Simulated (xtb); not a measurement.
**GFN2-xTB run of C2H6GeS (SMILES C1[CH2][GeH2][S]1)**

What is the vertical ionisation energy of C2H6GeS at GFN2-xTB? 

The calculation is run with xtb 6.7.1 later snapshot.

### Step 1. Starting point

C2H6GeS has 10 atoms, charge 0, and is taken as a singlet. SMILES: `C1[CH2][GeH2][S]1`. Geometry: a GFN2-xTB relaxation, a rough one for these elements and not checked as a minimum.

Bond lengths: C1–C2 1.535 Å, C2–Ge3 1.990 Å, C1–S4 1.850 Å, Ge3–S4 2.216 Å, C1–H5 1.088 Å, C1–H6 1.088 Å, C2–H7 1.090 Å, C2–H8 1.090 Å, Ge3–H9 1.518 Å, Ge3–H10 1.517 Å. Some angles: C1–C2–Ge3 95.8°, C2–C1–S4 104.7°, C2–Ge3–S4 79.2°, C1–S4–Ge3 80.2°, C1–C2–H7 111.8°, C1–C2–H8 111.7°, Ge3–C2–H7 114.7°, Ge3–C2–H8 114.5°, C2–C1–H5 113.3°, C2–C1–H6 113.3°.

### Step 2. Energy and one-electron properties at GFN2-xTB

The input, xcontrol:

```
$cube
   step=0.35
$write
   density=true
$end
```

The input, geom.xyz:

```xyz
10
C2H6GeS
C     -1.00832000     0.72830000    -0.25110000
C      0.40788000     0.32716000    -0.68533000
Ge     0.70527000    -0.98544000     0.78075000
S     -1.34539000    -0.29249000     1.25422000
H     -1.76833000     0.49907000    -0.99472000
H     -1.09316000     1.77723000     0.02341000
H      1.08882000     1.17764000    -0.68106000
H      0.41648000    -0.10325000    -1.68657000
H      0.83469000    -2.45313000     0.41579000
H      1.76205000    -0.67509000     1.82461000
```

Launch:

```bash
$ xtb geom.xyz -I xcontrol --gfn 2 > run.log 2> xtb.err
```

Output:

```text
* xtb version 6.7.1
[...]
          :  # basis functions                  34          :
[...]
          :  # electrons                        24          :
[...]
          :  Hamiltonian                  GFN2-xTB          :
[...]
          :  net charge                          0          :
          :  unpaired electrons                  0          :
[...]
   *** convergence criteria satisfied after 12 iterations ***
[...]
         ::                     SUMMARY                     ::
         :::::::::::::::::::::::::::::::::::::::::::::::::::::
         :: total energy             -12.505905174660 Eh    ::
         :: gradient norm              0.000672538344 Eh/a0 ::
         :: HOMO-LUMO gap              4.118178139759 eV    ::
         ::.................................................::
         :: SCC energy               -12.613954310292 Eh    ::
         :: -> isotropic ES            0.001404173087 Eh    ::
         :: -> anisotropic ES          0.001321552589 Eh    ::
         :: -> anisotropic XC          0.007755090781 Eh    ::
         :: -> dispersion             -0.006376809118 Eh    ::
         :: repulsion energy           0.108049135632 Eh    ::
         :: add. restraining           0.000000000000 Eh    ::
         :: total charge              -0.000000000000 e     ::
         :::::::::::::::::::::::::::::::::::::::::::::::::::::
[...]
        12        2.0000           -0.3664067              -9.9704 (HOMO)
        13                         -0.2150665              -5.8523 (LUMO)
[...]
     #   Z          covCN         q      C6AA      α(0)
     1   6          3.986     0.000    20.504     6.433
     2   6          3.776    -0.098    22.394     6.742
     3  32          3.835     0.184   167.853    23.251
     4  16          1.924    -0.248   151.684    20.729
     5   1          0.925     0.040     2.452     2.449
     6   1          0.925     0.040     2.452     2.449
     7   1          0.925     0.039     2.456     2.451
     8   1          0.925     0.040     2.454     2.450
     9   1          0.934     0.001     3.035     2.724
    10   1          0.934     0.002     3.028     2.721
[...]
     #   Z sym  total        # sym  WBO       # sym  WBO       # sym  WBO
 ---------------------------------------------------------------------------
     1   6      3.981 --     2      1.016     4      0.987     6      0.986
                             5      0.986
     2   6      3.989 --     1      1.016     7      0.967     8      0.967
                             3      0.875
     3  32      3.564 --     4      1.027     2      0.875     9      0.808
                            10      0.808
     4  16      2.197 --     3      1.027     1      0.987
     5   1      0.998 --     1      0.986
     6   1      0.998 --     1      0.986
     7   1      0.998 --     2      0.967
     8   1      0.998 --     2      0.967
     9   1      1.000 --     3      0.808
    10   1      1.000 --     3      0.808
[...]
molecular dipole:
                 x           y           z       tot (Debye)
 q only:        0.704      -0.023      -0.432
   full:        0.772       0.251      -0.820       2.932
molecular quadrupole (traceless):
[...]
          | TOTAL ENERGY              -12.505905174660 Eh   |
          | GRADIENT NORM               0.000672538344 Eh/α |
          | HOMO-LUMO GAP               4.118178139759 eV   |
           -------------------------------------------------
[...]
```

Standard error:

```text
normal termination of xtb
```

Run time: 0.42 s. Hardware: 1 thread of Arm Neoverse V2, shared host.

Atomic charges (e):

```tsv
atom	Mulliken
C1	+0.000
C2	-0.098
Ge3	+0.184
S4	-0.248
H5	+0.040
H6	+0.040
H7	+0.039
H8	+0.040
H9	+0.001
H10	+0.002
```

### Step 3. The doublet cation at the same level

The input, xcontrol:

```
$cube
   step=0.4
$write
   density=true
   spin density=true
$end
```

The input, geom.xyz:

```xyz
10

C     -1.008320     0.728300    -0.251100
C      0.407880     0.327160    -0.685330
Ge     0.705270    -0.985440     0.780750
S     -1.345390    -0.292490     1.254220
H     -1.768330     0.499070    -0.994720
H     -1.093160     1.777230     0.023410
H      1.088820     1.177640    -0.681060
H      0.416480    -0.103250    -1.686570
H      0.834690    -2.453130     0.415790
H      1.762050    -0.675090     1.824610
```

Launch:

```bash
$ xtb --gfn 2 --chrg 1 --uhf 1 --input xcontrol -- geom.xyz > run.log 2> xtb.err
```

Output:

```text
* xtb version 6.7.1
[...]
          :  # basis functions                  34          :
[...]
          :  # electrons                        23          :
[...]
          :  Hamiltonian                  GFN2-xTB          :
[...]
          :  net charge                          1          :
          :  unpaired electrons                  1          :
[...]
   *** convergence criteria satisfied after 16 iterations ***
[...]
         ::                     SUMMARY                     ::
         :::::::::::::::::::::::::::::::::::::::::::::::::::::
         :: total energy             -12.020232330921 Eh    ::
         :: gradient norm              0.037256559589 Eh/a0 ::
         :: HOMO-LUMO gap              4.830502127448 eV    ::
         ::.................................................::
         :: SCC energy               -12.128281466553 Eh    ::
         :: -> isotropic ES            0.088145748764 Eh    ::
         :: -> anisotropic ES         -0.004883064466 Eh    ::
         :: -> anisotropic XC          0.006164165515 Eh    ::
         :: -> dispersion             -0.005321678736 Eh    ::
         :: repulsion energy           0.108049135632 Eh    ::
         :: add. restraining           0.000000000000 Eh    ::
         :: total charge               1.000000000003 e     ::
         :::::::::::::::::::::::::::::::::::::::::::::::::::::
[...]
        12        1.0043           -0.5963218             -16.2267 (HOMO)
        13                         -0.4188041             -11.3962 (LUMO)
[...]
     #   Z          covCN         q      C6AA      α(0)
     1   6          3.986    -0.059    21.563     6.597
     2   6          3.776    -0.118    22.785     6.801
     3  32          3.835     0.166   168.227    23.277
     4  16          1.924     0.254   131.099    19.271
     5   1          0.925     0.139     1.465     1.893
     6   1          0.925     0.140     1.465     1.892
     7   1          0.925     0.118     1.632     1.998
     8   1          0.925     0.118     1.630     1.997
     9   1          0.934     0.121     1.608     1.982
    10   1          0.934     0.121     1.602     1.979
[...]
     #   Z sym  total        # sym  WBO       # sym  WBO       # sym  WBO
 ---------------------------------------------------------------------------
     1   6      3.958 --     4      1.064     2      1.017     5      0.916
                             6      0.916
     2   6      3.980 --     1      1.017     7      0.929     8      0.929
                             3      0.910
     3  32      3.418 --     2      0.910     4      0.892     9      0.755
                            10      0.754
     4  16      2.334 --     1      1.064     3      0.892
     5   1      0.979 --     1      0.916
     6   1      0.979 --     1      0.916
     7   1      0.986 --     2      0.929
     8   1      0.986 --     2      0.929
     9   1      0.982 --     3      0.755
    10   1      0.982 --     3      0.754
[...]
molecular dipole:
                 x           y           z       tot (Debye)
 q only:       -0.228      -0.480       0.759
   full:       -0.426      -0.365       0.747       2.374
molecular quadrupole (traceless):
[...]
          | TOTAL ENERGY              -12.020232330921 Eh   |
          | GRADIENT NORM               0.037256559589 Eh/α |
          | HOMO-LUMO GAP               4.830502127448 eV   |
           -------------------------------------------------
[...]
```

Standard error:

```text
normal termination of xtb
```

It took 0.31 s on 1 thread of Arm Neoverse V2, shared host.

Atomic charges (e):

```tsv
atom	Mulliken
C1	-0.059
C2	-0.118
Ge3	+0.166
S4	+0.254
H5	+0.139
H6	+0.140
H7	+0.118
H8	+0.118
H9	+0.121
H10	+0.121
```

### Step 4. Summary of results

At GFN2-xTB:

```
                                          quantity          value
                     singlet C2H6GeS: total energy   -12.50591 Eh
                    singlet C2H6GeS: dipole moment         2.93 D
                      singlet C2H6GeS: HOMO energy       -9.97 eV
                      singlet C2H6GeS: LUMO energy       -5.85 eV
                    singlet C2H6GeS: HOMO–LUMO gap        4.12 eV
                singlet C2H6GeS: dispersion energy  -16.74 kJ/mol
   singlet C2H6GeS: mean polarisability (D4 model)     72.4 bohr³
                      doublet cation: total energy   -12.02023 Eh
       doublet cation: HOMO energy (partly filled)      -16.23 eV
                       doublet cation: LUMO energy      -11.40 eV
                 doublet cation: dispersion energy  -13.97 kJ/mol
    doublet cation: mean polarisability (D4 model)     67.7 bohr³
vertical ionisation energy (to the doublet cation)      13.216 eV
```

**Reading.** The vertical ionisation energy comes to 13.22 eV (1275 kJ/mol). xTB total energies overstate such differences by several eV unless an empirical shift is taken off; none is applied here. Mulliken charges (singlet C2H6GeS) run from -0.25 on S4 to +0.18 on Ge3. Mulliken charges (doublet cation) run from -0.12 on C2 to +0.25 on S4.
